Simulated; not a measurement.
# Tl3Ge: energies, forces and stress near the listed structure

How do energy, forces, pressure and gap of Tl3Ge change under moves of single atoms, further strains and shifts, swapped elements, distortions that keep the symmetry, other functionals? Each case is one self-consistent run.

Program: an electronic-structure code. Level of theory: DFT PBE, scalar-relativistic, plane waves, PAW. These are calculated values, not measurements.

## 1. Starting point

Symmetry: Pm-3m, No. 221, cubic system. The conventional cell has a = 4.819 Å, b = 4.819 Å, c = 4.819 Å, α = 90.00°, β = 90.00°, γ = 90.00°. Tl (site symmetry 4/mmm) has 8 Tl at 3.41 Å and 4 Ge at 3.41 Å as nearest neighbours. Around Ge (site symmetry m-3m) lie 12 Tl at 3.41 Å.

Coordinates:

```
CELL_PARAMETERS angstrom
4.81852 0.00000 0.00000
0.00000 4.81852 0.00000
0.00000 0.00000 4.81852
ATOMIC_POSITIONS crystal
Tl 0.00000 0.50000 0.50000
Tl 0.50000 0.00000 0.50000
Tl 0.50000 0.50000 0.00000
Ge 0.00000 0.00000 0.00000
```

The structure comes from the Materials Project (structure only).

## 2. Another functional, on a distorted cell: r2SCAN

Against the listed cell: strain xx, yy, zz, yz, xz, xy = +2.4, +2.4, +2.4, +0.0, +0.0, +0.0 %.

Contents of input.yaml:

```yaml
crystal:
  lattice:
    - [4.9349385157, 0.0, 0.0]
    - [0.0, 4.9349385157, 0.0]
    - [0.0, 0.0, 4.9349385157]
  atoms:
    - { symbol: Tl, position: [0.0, 0.5, 0.5] }
    - { symbol: Tl, position: [0.5, 0.0, 0.5] }
    - { symbol: Tl, position: [0.5, 0.5, 0.0] }
    - { symbol: Ge, position: [0.0, 0.0, 0.0] }
basis:
  ecutwfc: 500
kpoints:
  mp_grid: { grid: [10, 10, 10] }
hamiltonian:
  xc: r2scan
scf:
  occupations: { method: gaussian, width: 0.1 }
output:
  forces: true
  stress: true
  eigenvalues: true
```

## 3. Substitution of an element, cell strained: Ge → C, first probe

Contents of input.yaml:

```yaml
crystal:
  lattice:
    - [4.7594435844, 0.0, 0.0]
    - [0.0, 4.7594435844, 0.0]
    - [0.0, 0.0, 4.7594435844]
  atoms:
    - { symbol: Tl, position: [0.0, 0.5, 0.5] }
    - { symbol: Tl, position: [0.5, 0.0, 0.5] }
    - { symbol: Tl, position: [0.5, 0.5, 0.0] }
    - { symbol: C, position: [0.0, 0.0, 0.0] }
basis:
  ecutwfc: 420
kpoints:
  mp_grid: { grid: [4, 4, 4] }
hamiltonian:
  xc: pbe
scf:
  occupations: { method: gaussian, width: 0.1 }
output:
  forces: true
  stress: true
  eigenvalues: true
```

## 4. Substitution of an element, cell strained: Ge → C

Changes to input.yaml since step 3:

```diff
@@ -13,3 +13,3 @@
 kpoints:
-  mp_grid: { grid: [4, 4, 4] }
+  mp_grid: { grid: [10, 10, 10] }
 hamiltonian:
@@ -22 +22,2 @@
   eigenvalues: true
+  populations: true
```

## 5. A change within the space group

Contents of input.yaml:

```yaml
crystal:
  lattice:
    - [5.0284178619, 0.0, 0.0]
    - [0.0, 5.0284178619, 0.0]
    - [0.0, 0.0, 5.0284178619]
  atoms:
    - { symbol: Tl, position: [0.0, 0.5, 0.5] }
    - { symbol: Tl, position: [0.5, 0.0, 0.5] }
    - { symbol: Tl, position: [0.5, 0.5, 0.0] }
    - { symbol: Ge, position: [0.0, 0.0, 0.0] }
basis:
  ecutwfc: 420
kpoints:
  mp_grid: { grid: [10, 10, 10] }
hamiltonian:
  xc: pbe
scf:
  occupations: { method: gaussian, width: 0.1 }
output:
  forces: true
  stress: true
  eigenvalues: true
```

## 6. A change within the space group

Changes to input.yaml since step 5:

```diff
@@ -2,5 +2,5 @@
   lattice:
-    - [5.0284178619, 0.0, 0.0]
-    - [0.0, 5.0284178619, 0.0]
-    - [0.0, 0.0, 5.0284178619]
+    - [5.0328990883, 0.0, 0.0]
+    - [0.0, 5.0328990883, 0.0]
+    - [0.0, 0.0, 5.0328990883]
   atoms:
```

## 7. A change within the space group

Changes to input.yaml since step 6:

```diff
@@ -2,5 +2,5 @@
   lattice:
-    - [5.0328990883, 0.0, 0.0]
-    - [0.0, 5.0328990883, 0.0]
-    - [0.0, 0.0, 5.0328990883]
+    - [4.7716387712, 0.0, 0.0]
+    - [0.0, 4.7716387712, 0.0]
+    - [0.0, 0.0, 4.7716387712]
   atoms:
```

## 8. One atom moved

Contents of input.yaml:

```yaml
crystal:
  lattice:
    - [4.818523, 0.0, 0.0]
    - [0.0, 4.818523, 0.0]
    - [0.0, 0.0, 4.818523]
  atoms:
    - { symbol: Tl, position: [0.0, 0.5, 0.5] }
    - { symbol: Tl, position: [0.5, 0.0, 0.5311298711] }
    - { symbol: Tl, position: [0.5, 0.5, 0.0] }
    - { symbol: Ge, position: [0.0, 0.0, 0.0] }
basis:
  ecutwfc: 420
kpoints:
  mp_grid: { grid: [8, 8, 8] }
hamiltonian:
  xc: pbe
scf:
  occupations: { method: gaussian, width: 0.1 }
output:
  forces: true
  stress: true
  eigenvalues: true
```

Before running it: what results should come out? Wanted: for each run, case; energy; pressure; largest force.

**Answer**, as computed:

```
step                                               case  energy (meV/atom)  pressure (GPa)  largest force (eV/Å)  gap on the mesh (eV)
   2    another functional, on a distorted cell: r2SCAN                n/a            -2.9                  0.00                  0.00
   4  substitution of an element, cell strained: Ge → C                n/a            -2.6                  0.00                  0.00
   5                    a change within the space group               +0.0            -3.0                  0.00                  0.00
   6                    a change within the space group               +1.6            -3.0                  0.00                  0.00
   7                    a change within the space group              -32.7             1.5                  0.00                  0.00
   8                                     one atom moved             -35.9*             0.2                  0.22                  0.00
```

Energies are counted from step 5, with the smearing taken to zero; a star marks another k mesh, which can shift energies by itself, so starred rows don't rank against the others. Other atoms or functionals have another zero of energy (n/a). A gap of 0.00 means none on the mesh at this level.

Among the distorted cells of the listed formula and level the largest force, 0.22 eV/Å, acts on Tl3 in step 8. The pressure is 1.5 GPa in the smallest cell and -3.0 GPa in the largest; between them shape and moved atoms count too. The distorted cells of the listed formula and level show no gap on the mesh. The runs treat Tl without spin-orbit coupling.

Wall times with 4 atoms in the input: PBE single point (6 runs), 1.5 to 42 s each; r2SCAN single point, 28 s. They ran on one thread (processor not recorded). The times give a sense of scale, and aren't a controlled comparison. The program was a development build.
